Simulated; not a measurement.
# HfTi3O8: the cell at several levels of theory, part 3 of 3

The system is HfTi3O8 built on the rutile host prototype, a generated structure that needn't be the ground state.

Plane waves.

## Step 4: Relaxing with PBEsol

It starts from the cell of step 2.

input.yaml

```yaml
crystal:
  lattice:
    - [3.3126251907, -3.3357204916, 0.0]
    - [3.3126251907, 3.3357204916, 0.0]
    - [0.0, 0.0, 6.0786741653]
  atoms:
    - { symbol: Ti, position: [0.5, 0.5, 0.2555435016] }
    - { symbol: Hf, position: [0.0, 0.0, 0.0] }
    - { symbol: O, position: [0.1994185369, 0.1994185369, 0.2637706067] }
    - { symbol: O, position: [0.8005814631, 0.8005814631, 0.2637706067] }
    - { symbol: O, position: [0.6866817263, 0.3133182737, 0.0] }
    - { symbol: O, position: [0.3133182737, 0.6866817263, 0.0] }
    - { symbol: Ti, position: [0.5, 0.5, 0.7444564984] }
    - { symbol: Ti, position: [0.0, 0.0, 0.5] }
    - { symbol: O, position: [0.1994185369, 0.1994185369, 0.7362293933] }
    - { symbol: O, position: [0.8005814631, 0.8005814631, 0.7362293933] }
    - { symbol: O, position: [0.6936761363, 0.3063238637, 0.5] }
    - { symbol: O, position: [0.3063238637, 0.6936761363, 0.5] }
kpoints:
  mp_grid: { grid: [6, 6, 4] }
hamiltonian:
  xc: pbesol
scf:
  occupations: { method: fermi_dirac, width: 0.02 }
relax:
  f_tol: 0.005
  cell: {}
```

The log of the run:

```text
Engine: dft, x86_64-unknown-linux-gnu
Pseudopotentials: kind: paw
Pseudopotential: Ti, paw, valence charge 12, recommended cutoff 420 eV (normal), Ti.paw
Pseudopotential: Hf, paw, valence charge 26, recommended cutoff 420 eV (normal), Hf.paw
Pseudopotential: O, paw, valence charge 6, recommended cutoff 420 eV (normal), O.paw
Functional definition: PBEsol
  exchange = pbesol_x
  correlation = pbesol_c
Crystal: 12 atoms, lattice volume = 134.339 Å³
Basis set: ecut = 420 eV, 2613 PW (Γ), exchange–correlation on 64×64×90 points (8 copies of the dense FFT grid, shifted against one another)
Bands: 67, of which v1, the nominal top of the filled ones, is band 55 counted from 1 (54 counted from 0)
Symmetry: 8 space group operations
Space group: Cmmm (ITA 65), of the structure as read, at distance tolerance 5.1e-5 Å
k-points: 39 of 144
Non-local potential: Ti, projectors of the file, l = 0: 3, l = 1: 2, l = 2: 3, l = 3: 1
Non-local potential: Hf, projectors of the file, l = 0: 3, l = 1: 2, l = 2: 2, l = 3: 3
Non-local potential: O, projectors of the file, l = 0: 2, l = 1: 2, l = 2: 1
PAW form: soft (Blöchl's): semilocal exchange-correlation on the pseudo side does not see the compensation charge
PAW frozen core: Ti, regenerated for the run's functional, and the local potential with it (the file was generated under x = pbe(κ = 0.804, μ = 0.2195149727645171), c = pbe(β = 0.06672455060314922))
PAW frozen core: Hf, regenerated for the run's functional, and the local potential with it (the file was generated under x = pbe(κ = 0.804, μ = 0.2195149727645171), c = pbe(β = 0.06672455060314922))
PAW frozen core: O, regenerated for the run's functional, and the local potential with it (the file was generated under x = pbe(κ = 0.804, μ = 0.2195149727645171), c = pbe(β = 0.06672455060314922))
PAW one-centre angular grid: Ti, 590 points (default); XC on 64 Gauss nodes
PAW one-centre angular grid: Hf, 590 points (default); XC on 64 Gauss nodes
PAW one-centre angular grid: O, 110 points (default); XC on 64 Gauss nodes
Initial density: superposition of atomic densities (neutral atoms: chi_scale 0, normalization atom), corrected by the library's trained network
Initial wavefunctions: pseudopotential atomic-orbital guess
Functional: x = pbesol(κ = 0.804, μ = 0.12345679012345678), c = pbesol(β = 0.046)
SCF iter   1: F=—  HF=-27524.306880 eV  |F-HF|=—  |Δ(HF+E_count)|=         —  Δρ=1.81e-2  dr2=3.71e-1  ethr=1.77e-3  ⟨swp⟩=5.5  Hψ=8830  notcnv=0  defer=1
preconditioner: auto → Resta (q_TF=auto, 2.639 Å⁻¹)  ε∞=7.0  [insulator: Δε(μ)=1.766 eV  Ē_g=11.945 eV  σ=0.020 eV  W_gap=1.00  n_scr=36 (ndim 8)  ℏωp=29.4 eV  f_vac=0.043  D(μ)=0.00/eV (n_scr^D=0)  ε∞_Penn≈7.0]
SCF iter   2: F=—  HF=-27524.238644 eV  |F-HF|=—  |Δ(HF+E_count)|=   6.82e-2  Δρ=7.90e-3  dr2=8.16e-2  ethr=3.37e-4  ⟨swp⟩=2.1  Hψ=4752  notcnv=0  defer=122
SCF iter   3: F=—  HF=-27524.224897 eV  |F-HF|=—  |Δ(HF+E_count)|=   1.37e-2  Δρ=2.32e-3  dr2=6.26e-3  ethr=7.42e-5  ⟨swp⟩=2.2  Hψ=3779  notcnv=0  defer=122
SCF iter   4: F=—  HF=-27524.224159 eV  |F-HF|=—  |Δ(HF+E_count)|=   7.38e-4  Δρ=8.15e-4  dr2=7.15e-4  ethr=5.69e-6  ⟨swp⟩=2.0  Hψ=4320  notcnv=0  defer=122
SCF iter   5: F=—  HF=-27524.224428 eV  |F-HF|=—  |Δ(HF+E_count)|=   2.69e-4  Δρ=4.98e-4  dr2=3.09e-4  ethr=6.50e-7  ⟨swp⟩=2.0  Hψ=3839  notcnv=0  defer=122
SCF iter   6: F=—  HF=-27524.223753 eV  |F-HF|=—  |Δ(HF+E_count)|=   6.74e-4  Δρ=8.25e-5  dr2=7.73e-6  ethr=2.81e-7  ⟨swp⟩=2.0  Hψ=3893  notcnv=0  defer=122
SCF iter   7: F=—  HF=-27524.224206 eV  |F-HF|=—  |Δ(HF+E_count)|=   4.53e-4  Δρ=5.73e-5  dr2=4.71e-6  ethr=7.02e-9  ⟨swp⟩=2.0  Hψ=4642  notcnv=0  defer=122
SCF iter   8: F=—  HF=-27524.224206 eV  |F-HF|=—  |Δ(HF+E_count)|=   2.46e-7  Δρ=1.91e-5  dr2=4.16e-7  ethr=4.28e-9  ⟨swp⟩=2.0  Hψ=3952  notcnv=0  defer=122
SCF iter   9: F=-27524.224206 eV  HF=-27524.224206 eV  |F-HF|=7.58e-9  |Δ(HF+E_count)|=   5.71e-8  Δρ=5.22e-6  dr2=5.31e-8  ethr=9.09e-11  ⟨swp⟩=4.0  Hψ=8583  notcnv=0
SCF 1 converged in 9 iterations: F = -27524.224206 eV  dr2 = 5.31e-8
relax step   1: F+E_penalty+E_count = -27524.22420626 eV  Δ(F+E_penalty+E_count) = +0.000e0 eV  max|allowed force component| = 8.744e-2 eV/Å  Δτ_max = 0.0000 Å  P = -6.668 GPa  Ω = 134.339 Å³  (9 SCF iters, dr2 threshold 1.00e-7 eV, accepted)
Crystal: 12 atoms, lattice volume = 130.972 Å³
Basis set: ecut = 420 eV, 2545 PW (Γ), exchange–correlation on 64×64×90 points (8 copies of the dense FFT grid, shifted against one another)
Initial density: handed on by an earlier stage of this run
Initial wavefunctions: those handed on with the density
iter 1 solved again at ethr=3.23e-5 eV; its pass at ethr=3.10e-3 eV (dr2=3.55e-2 eV) is discarded
SCF iter   1: F=—  HF=-27524.327401 eV  |F-HF|=—  |Δ(HF+E_count)|=         —  Δρ=4.62e-3  dr2=3.67e-2  ethr=3.23e-5  ⟨swp⟩=2.0  Hψ=12004  notcnv=0
preconditioner: auto → Resta (q_TF=auto, 2.650 Å⁻¹)  ε∞=5.0  [insulator: Δε(μ)=2.024 eV  Ē_g=16.461 eV  σ=0.020 eV  W_gap=1.00  n_scr=36 (ndim 8)  ℏωp=32.8 eV  f_vac=0.030  D(μ)=0.00/eV (n_scr^D=0)  ε∞_Penn≈5.0]
SCF iter   2: F=—  HF=-27524.321060 eV  |F-HF|=—  |Δ(HF+E_count)|=   6.34e-3  Δρ=2.49e-3  dr2=9.98e-3  ethr=3.23e-5  ⟨swp⟩=2.6  Hψ=4564  notcnv=0
SCF iter   3: F=—  HF=-27524.319522 eV  |F-HF|=—  |Δ(HF+E_count)|=   1.54e-3  Δρ=1.06e-3  dr2=2.51e-3  ethr=9.08e-6  ⟨swp⟩=2.0  Hψ=4008  notcnv=0
SCF iter   4: F=—  HF=-27524.318810 eV  |F-HF|=—  |Δ(HF+E_count)|=   7.13e-4  Δρ=5.34e-4  dr2=6.28e-4  ethr=2.28e-6  ⟨swp⟩=2.0  Hψ=3764  notcnv=0
SCF iter   5: F=—  HF=-27524.318791 eV  |F-HF|=—  |Δ(HF+E_count)|=   1.84e-5  Δρ=2.03e-4  dr2=7.55e-5  ethr=5.71e-7  ⟨swp⟩=2.0  Hψ=4758  notcnv=0
SCF iter   6: F=—  HF=-27524.318807 eV  |F-HF|=—  |Δ(HF+E_count)|=   1.56e-5  Δρ=6.59e-5  dr2=7.52e-6  ethr=6.87e-8  ⟨swp⟩=2.0  Hψ=4770  notcnv=0
SCF iter   7: F=—  HF=-27524.318808 eV  |F-HF|=—  |Δ(HF+E_count)|=   1.37e-6  Δρ=3.03e-5  dr2=1.50e-6  ethr=6.83e-9  ⟨swp⟩=2.0  Hψ=4632  notcnv=0
SCF iter   8: F=-27524.318809 eV  HF=-27524.318809 eV  |F-HF|=4.76e-8  |Δ(HF+E_count)|=   4.47e-7  Δρ=1.34e-5  dr2=2.37e-7  ethr=1.09e-9  ⟨swp⟩=4.0  Hψ=8199  notcnv=0
SCF 2 converged in 8 iterations: F = -27524.318809 eV  dr2 = 2.37e-7
relax step   2: F+E_penalty+E_count = -27524.31880862 eV  Δ(F+E_penalty+E_count) = -9.460e-2 eV  max|allowed force component| = 1.710e-1 eV/Å  Δτ_max = 0.0056 Å  P = -0.857 GPa  Ω = 130.972 Å³  energy of the carried Pulay correction = +1.633e-2 eV  (8 SCF iters, dr2 threshold 1.20e-6 eV, accepted)
Crystal: 12 atoms, lattice volume = 130.399 Å³
Basis set: ecut = 420 eV, 2533 PW (Γ), exchange–correlation on 64×64×90 points (8 copies of the dense FFT grid, shifted against one another)
iter 1 solved again at ethr=8.34e-7 eV; its pass at ethr=3.10e-3 eV (dr2=9.17e-4 eV) is discarded
SCF iter   1: F=—  HF=-27524.325716 eV  |F-HF|=—  |Δ(HF+E_count)|=         —  Δρ=8.89e-4  dr2=8.26e-4  ethr=8.34e-7  ⟨swp⟩=2.3  Hψ=12342  notcnv=0
preconditioner: auto → Resta (q_TF=auto, 2.652 Å⁻¹)  ε∞=5.0  [insulator: Δε(μ)=1.997 eV  Ē_g=16.441 eV  σ=0.020 eV  W_gap=1.00  n_scr=36 (ndim 8)  ℏωp=32.8 eV  f_vac=0.033  D(μ)=0.00/eV (n_scr^D=0)  ε∞_Penn≈5.0]
SCF iter   2: F=—  HF=-27524.325580 eV  |F-HF|=—  |Δ(HF+E_count)|=   1.36e-4  Δρ=4.14e-4  dr2=2.26e-4  ethr=7.51e-7  ⟨swp⟩=2.0  Hψ=4154  notcnv=0
SCF iter   3: F=—  HF=-27524.325558 eV  |F-HF|=—  |Δ(HF+E_count)|=   2.22e-5  Δρ=2.23e-4  dr2=5.43e-5  ethr=2.05e-7  ⟨swp⟩=2.1  Hψ=3322  notcnv=0
SCF iter   4: F=—  HF=-27524.325554 eV  |F-HF|=—  |Δ(HF+E_count)|=   3.97e-6  Δρ=7.07e-5  dr2=6.08e-6  ethr=4.94e-8  ⟨swp⟩=2.0  Hψ=3711  notcnv=0
SCF iter   5: F=-27524.325555 eV  HF=-27524.325555 eV  |F-HF|=1.93e-7  |Δ(HF+E_count)|=   1.44e-6  Δρ=1.90e-5  dr2=4.99e-7  ethr=1.09e-9  ⟨swp⟩=4.0  Hψ=8710  notcnv=0
SCF 3 converged in 5 iterations: F = -27524.325555 eV  dr2 = 4.99e-7
relax step   3: F+E_penalty+E_count = -27524.32555516 eV  Δ(F+E_penalty+E_count) = -6.747e-3 eV  max|allowed force component| = 3.890e-2 eV/Å  Δτ_max = 0.0060 Å  P = +0.062 GPa  Ω = 130.399 Å³  energy of the carried Pulay correction = +1.915e-2 eV  (5 SCF iters, dr2 threshold 1.20e-6 eV, accepted)
[... 9 lines left out ...]
relax step   4: F+E_penalty+E_count = -27524.32573282 eV  Δ(F+E_penalty+E_count) = -1.777e-4 eV  max|allowed force component| = 1.919e-2 eV/Å  Δτ_max = 0.0010 Å  P = +0.035 GPa  Ω = 130.396 Å³  energy of the carried Pulay correction = +1.917e-2 eV  (5 SCF iters, dr2 threshold 9.46e-8 eV, accepted)
[... 9 lines left out ...]
relax step   5: F+E_penalty+E_count = -27524.32579484 eV  Δ(F+E_penalty+E_count) = -6.202e-5 eV  max|allowed force component| = 7.429e-3 eV/Å  Δτ_max = 0.0015 Å  P = -0.010 GPa  Ω = 130.393 Å³  energy of the carried Pulay correction = +1.918e-2 eV  (5 SCF iters, dr2 threshold 4.14e-8 eV, accepted)
[... 10 lines left out ...]
relax step   6: F+E_penalty+E_count = -27524.32585225 eV  Δ(F+E_penalty+E_count) = -5.741e-5 eV  max|allowed force component| = 2.733e-3 eV/Å  Δτ_max = 0.0004 Å  P = +0.002 GPa  Ω = 130.383 Å³  energy of the carried Pulay correction = +1.923e-2 eV  (6 SCF iters, dr2 threshold 3.45e-9 eV, accepted)
[... 12 lines left out ...]
relax step   7: F+E_penalty+E_count = -27524.30986721 eV  Δ(F+E_penalty+E_count) = +1.599e-2 eV  max|allowed force component| = 2.747e-3 eV/Å  Δτ_max = 0.0000 Å  P = -0.230 GPa  Ω = 130.383 Å³  stress off target by 2.61e-1 GPa  SCF on the basis re-selected at this cell (its energy is not comparable with the rows above)  (8 SCF iters)
[... 10 lines left out ...]
relax step   8: F+E_penalty+E_count = -27524.31062694 eV  Δ(F+E_penalty+E_count) = -7.597e-4 eV  max|allowed force component| = 1.443e-3 eV/Å  Δτ_max = 0.0005 Å  P = +0.009 GPa  Ω = 130.246 Å³  energy of the carried Pulay correction = +6.643e-4 eV  (5 SCF iters, dr2 threshold 1.71e-7 eV, accepted)
iter 1 solved again at ethr=4.83e-8 eV; its pass at ethr=3.10e-3 eV (dr2=5.31e-5 eV) is discarded
SCF iter   1: F=—  HF=-27524.309493 eV  |F-HF|=—  |Δ(HF+E_count)|=         —  Δρ=1.34e-5  dr2=1.09e-7  ethr=4.83e-8  ⟨swp⟩=3.8  Hψ=16301  notcnv=0
preconditioner: auto → Resta (q_TF=auto, 2.653 Å⁻¹)  ε∞=5.0  [insulator: Δε(μ)=1.990 eV  Ē_g=16.444 eV  σ=0.020 eV  W_gap=1.00  n_scr=36 (ndim 8)  ℏωp=32.9 eV  f_vac=0.034  D(μ)=0.00/eV (n_scr^D=0)  ε∞_Penn≈5.0]
SCF iter   2: F=—  HF=-27524.309932 eV  |F-HF|=—  |Δ(HF+E_count)|=   4.39e-4  Δρ=7.52e-6  dr2=5.04e-8  ethr=9.87e-11  ⟨swp⟩=2.0  Hψ=4759  notcnv=0
SCF iter   3: F=—  HF=-27524.309932 eV  |F-HF|=—  |Δ(HF+E_count)|=   1.89e-8  Δρ=4.33e-6  dr2=2.39e-8  ethr=4.58e-11  ⟨swp⟩=2.0  Hψ=3902  notcnv=0
SCF iter   4: F=—  HF=-27524.309932 eV  |F-HF|=—  |Δ(HF+E_count)|=   3.16e-9  Δρ=1.31e-6  dr2=1.99e-9  ethr=2.18e-11  ⟨swp⟩=2.0  Hψ=3533  notcnv=0
SCF iter   5: F=—  HF=-27524.309932 eV  |F-HF|=—  |Δ(HF+E_count)|=  6.08e-10  Δρ=9.16e-7  dr2=1.07e-9  ethr=1.81e-12  ⟨swp⟩=2.0  Hψ=4641  notcnv=0
SCF iter   6: F=—  HF=-27524.309932 eV  |F-HF|=—  |Δ(HF+E_count)|=  1.82e-11  Δρ=3.37e-7  dr2=1.51e-10  ethr=1.00e-12  ⟨swp⟩=2.0  Hψ=3934  notcnv=0
SCF iter   7: F=-27524.309932 eV  HF=-27524.309932 eV  |F-HF|=1.09e-11  |Δ(HF+E_count)|=  1.82e-11  Δρ=1.41e-7  dr2=2.89e-11  ethr=1.00e-12  ⟨swp⟩=4.0  Hψ=8113  notcnv=0
SCF 9 converged in 7 iterations: F = -27524.309932 eV  dr2 = 2.89e-11
relax step   9: F+E_penalty+E_count = -27524.30993172 eV  Δ(F+E_penalty+E_count) = +6.952e-4 eV  max|allowed force component| = 1.346e-3 eV/Å  Δτ_max = 0.0000 Å  P = +0.004 GPa  Ω = 130.246 Å³  stress off target by 5.48e-3 GPa  SCF on the basis re-selected at this cell (its energy is not comparable with the rows above)  (7 SCF iters)
basis re-selected at this cell: Δ(F+E_penalty+E_count) = +6.952e-4 eV, ΔP = -0.005 GPa vs the last step (what re-selecting the basis moved, of the pressure what is left beyond the Pulay correction that the steps carried, after the strain that the cell walked since its last selection, with what the two solves' SCF thresholds leave and, on support functions, any second-order correction that the steps lacked; it is no measure of the basis error at this ecutwfc). This SCF's stress stands 5.48e-3 GPa from its target on what of the cell is left free (relax.cell.stress_tol is 5.00e-2 GPa) and its largest allowed force component is 1.35e-3 eV/Å (relax.f_tol is 5.00e-3 eV/Å): within both
SCF converged after 7 iterations
Free energy (F): -27524.309932 eV
Harris-Foulkes:  -27524.309932 eV  (|F-HF|=1.09e-11)
Internal energy: -27524.309932 eV  (E = F + TS)
E sigma→0 (E₀):  -27524.309932 eV
Fermi energy:    11.100197 eV
--- Per-component energies (eV) ---
  E_band       = -665.228892
  E_kinetic    = 2637.093212
  E_local      = -11539.430354  (includes V_loc(G=0)·N_el)
  E_nonlocal   = -839.851813
  E_hartree    = 4911.627706
  E_xc         = -1173.647089
  E_vxc        = -1382.489533  (∫ρ·V_xc dr)
  E_paw        = -11085.447198  (= ΣΔE_a)
  E_vpaw       = 636.174146  (= ΣTr[D̂ρ^β])
  E_aug_tail   = 0.020266  (compensation charges beyond the density's cutoff)
  E_ewald      = -10436.626210
  E_core_change = 1.951548  (= ΣΔE_core)
  E_smearing   = -0.000000  (= −TS)
  E_closure    = 0.000000  (closes the sum)
  Σ components = -27524.309932   (vs F -27524.309932, Δ=0.00e0)
--- Forces (eV/Å), atoms counted from 1 ---
  atom   1  Ti     0.00000000     0.00000000     0.00010274
  atom   2  Hf     0.00000000     0.00000000     0.00000000
  atom   3  O      0.00051732    -0.00000000    -0.00003107
  atom   4  O     -0.00051732    -0.00000000    -0.00003107
  atom   5  O      0.00000000     0.00134628     0.00000000
  atom   6  O      0.00000000    -0.00134628     0.00000000
  atom   7  Ti    -0.00000000     0.00000000    -0.00010274
  atom   8  Ti    -0.00000000     0.00000000     0.00000000
  atom   9  O      0.00051732     0.00000000     0.00003107
  atom  10  O     -0.00051732    -0.00000000     0.00003107
  atom  11  O     -0.00000000     0.00040957     0.00000000
  atom  12  O      0.00000000    -0.00040957     0.00000000
  max |Σ_I F_I| component: 5.42e-18 eV/Å
--- Stress (GPa, compression-positive) ---
        0.001826       0.000000      -0.000000
        0.000000       0.003672       0.000000
       -0.000000       0.000000       0.005480
  P = ⅓ Tr σ = 0.0037 GPa (0.037 kbar)
--- Band table (eV; the first three rows and the last of 39) ---
  k-point 0: bands = ["-50.3149", "-46.4736", "-46.4385", "-46.3763", "-23.0941", "-22.9084", "-22.8692", "-22.8462", "-22.7856", "-22.7604", "-22.6935", "-22.6893", "-22.6849", "-19.2724", "-19.1853", "-19.1572", "-7.9515", "-6.8957", "-6.7025", "-6.4387", "-6.4219", "-6.3500", "-6.0228", "-5.9206", "-0.1535", "-0.1519", "-0.1460", "-0.1360", "-0.1272", "-0.1191", "-0.1162", "4.2797", "4.7462", "5.2063", "5.5693", "5.7800", "6.2951", "6.3101", "6.4131", "6.4605", "6.5011", "6.5510", "7.3084", "7.4278", "7.5556", "7.6626", "7.7952", "8.0854", "8.2267", "8.5844", "8.9108", "9.4074", "9.6725", "9.6733", "10.1133", "12.2301", "12.4768", "12.6363", "12.6798", "13.0953", "13.1307", "13.1482", "13.8199", "13.9648", "14.6938", "15.1281", "15.4696"]
  k-point 1: bands = ["-50.3148", "-46.4688", "-46.4433", "-46.3764", "-23.0382", "-22.8983", "-22.8559", "-22.8411", "-22.7915", "-22.7761", "-22.7487", "-22.6922", "-22.6828", "-19.2932", "-19.1868", "-19.1573", "-7.7758", "-6.8654", "-6.7119", "-6.6093", "-6.3515", "-6.2893", "-6.1179", "-5.9933", "-0.1561", "-0.1533", "-0.1462", "-0.1362", "-0.1284", "-0.1184", "-0.1163", "4.5251", "4.9198", "5.3843", "5.6496", "5.8043", "6.0930", "6.1426", "6.1759", "6.2183", "6.4038", "6.7169", "6.8154", "7.7027", "7.7523", "7.8145", "7.9718", "8.2226", "8.5981", "8.7642", "8.7872", "8.8136", "9.3829", "9.4409", "10.0319", "12.4344", "12.4718", "12.6603", "12.8876", "13.0240", "13.1588", "13.1723", "13.6850", "14.1267", "14.7323", "14.9347", "15.1733"]
  k-point 2: bands = ["-50.3148", "-46.4602", "-46.4520", "-46.3764", "-22.9245", "-22.8921", "-22.8618", "-22.8345", "-22.8334", "-22.8006", "-22.7989", "-22.6910", "-22.6811", "-19.3141", "-19.1884", "-19.1573", "-7.3825", "-7.2691", "-6.6449", "-6.4371", "-6.3524", "-6.2921", "-6.2102", "-6.1369", "-0.1603", "-0.1531", "-0.1464", "-0.1364", "-0.1295", "-0.1177", "-0.1164", "5.0352", "5.2720", "5.2781", "5.4774", "5.8737", "5.9195", "5.9348", "6.0081", "6.0421", "6.3404", "6.7379", "6.8838", "7.6490", "7.6622", "8.1889", "8.2541", "8.3451", "8.3705", "8.7038", "8.7792", "8.8656", "8.9732", "9.4288", "9.7863", "12.3251", "12.5212", "12.9274", "12.9479", "13.1721", "13.2280", "13.2902", "13.3482", "14.2718", "14.4313", "14.9246", "15.1631"]
  k-point 38: bands = ["-50.3147", "-46.4597", "-46.4519", "-46.3767", "-22.9239", "-22.8869", "-22.8661", "-22.8424", "-22.8404", "-22.8027", "-22.8015", "-22.6870", "-22.6779", "-19.3122", "-19.1941", "-19.1654", "-6.9911", "-6.8423", "-6.7663", "-6.6775", "-6.5444", "-6.3858", "-6.3179", "-6.2207", "-0.1601", "-0.1493", "-0.1493", "-0.1340", "-0.1276", "-0.1255", "-0.1236", "5.0461", "5.1482", "5.2736", "5.3711", "5.4211", "5.4491", "5.5810", "5.6743", "7.2415", "7.3793", "7.3881", "7.4615", "7.9550", "8.1439", "8.1767", "8.2464", "8.2915", "8.3745", "8.4861", "8.5159", "8.6683", "8.7150", "8.9116", "9.1396", "12.5638", "12.8967", "12.9811", "12.9938", "13.1439", "13.1731", "13.3168", "13.3740", "13.5475", "14.5584", "14.9734", "15.8941"]
--- Relaxed structure (7 steps of the walk, 7 accepted, 2 SCFs on fresh bases) ---
  F+E_penalty+E_count = -27524.30993172 eV   max|allowed force component| = 1.346e-3 eV/Å   (the final SCF, on the basis selected at the relaxed cell)
  cell:  # Å, volume = 130.2462 Å³
    - [3.2767118401299222, -3.2978698849503085, 1.3338960210988827e-34]
    - [3.2767118401299222, 3.2978698849503085, 1.1574985303980417e-34]
    - [2.285857110890552e-34, -1.6072432810949196e-35, 6.026473872598698]
  atoms:
    - { symbol: Ti, position: [0.5, 0.5, 0.25537678035548794] }
    - { symbol: Hf, position: [-1.497264677023199e-20, -6.846949674089174e-21, -1.3934501574201366e-21] }
    - { symbol: O, position: [0.20004665124846197, 0.20004665124846197, 0.26380415496913245] }
    - { symbol: O, position: [0.7999533487515382, 0.7999533487515382, 0.26380415496913245] }
    - { symbol: O, position: [0.6868169947779326, 0.3131830052220675, -1.3934501574201366e-21] }
    - { symbol: O, position: [0.3131830052220675, 0.6868169947779326, -1.3934501574201366e-21] }
    - { symbol: Ti, position: [0.5, 0.5, 0.7446232196445121] }
    - { symbol: Ti, position: [-1.4972646770232217e-20, -6.846949674089284e-21, 0.5] }
    - { symbol: O, position: [0.20004665124846197, 0.20004665124846197, 0.7361958450308675] }
    - { symbol: O, position: [0.7999533487515382, 0.7999533487515382, 0.7361958450308675] }
    - { symbol: O, position: [0.6945894622372251, 0.30541053776277516, 0.5] }
    - { symbol: O, position: [0.30541053776277516, 0.6945894622372251, 0.5] }
```

It took 18 s on 1 × NVIDIA H100 80GB HBM3 with 2 threads of AMD EPYC 7R13 (Zen 3), shared host; peak host memory 1.2 GiB.

The steps:

```csv
step,energy change (meV/atom),largest force (eV/Å),pressure (GPa),volume (Å³/atom)
1,0.0,0.0874,-6.67,11.195
2,-7.9,0.1710,-0.86,10.914
3,-8.4,0.0389,0.06,10.867
4,-8.5,0.0192,0.03,10.866
5,-8.5,0.0074,-0.01,10.866
6,-8.5,0.0027,0.00,10.865
7,-7.1,0.0027,-0.23,10.865
8,-7.2,0.0014,0.01,10.854
9,-7.1,0.0013,0.00,10.854
```

Steps 7, 9 solve the same cell on a plane-wave basis chosen anew, so the energy can jump there without a move.

The table lists every geometry solved, with passes on a fresh basis, whose energies don't compare exactly with the rows above.

```
                       before   after   change
                a (Å)   6.625   6.553  -1.08 %
                b (Å)   6.671   6.596  -1.13 %
                c (Å)   6.079   6.026  -0.86 %
     volume (Å³/atom)  11.195  10.854  -3.05 %
shortest distance (Å)   1.951   1.935  -0.83 %
          space group    Cmmm    Cmmm     same
```

## Step 5: All levels compared

What follows sums up all 3 parts.

| level | a (Å) | b (Å) | c (Å) | volume (Å³/atom) | space group | SCF geometries |
| --- | --- | --- | --- | --- | --- | --- |
| PBE | 6.625 | 6.671 | 6.079 | 11.195 | Cmmm | 12 |
| r2SCAN | 6.560 | 6.607 | 6.053 | 10.931 | Cmmm | 7 |
| PBEsol | 6.553 | 6.596 | 6.026 | 10.854 | Cmmm | 9 |

In words: From the start to the first minimum the volume moved by -24.2 %. The volume runs from PBEsol (least) to PBE (most), a spread of 3.1 %, or 1.0 % in length if all axes shared it alike. The meshes differ: PBE 4×4×4, r2SCAN 6×6×4, PBEsol 6×6×4.
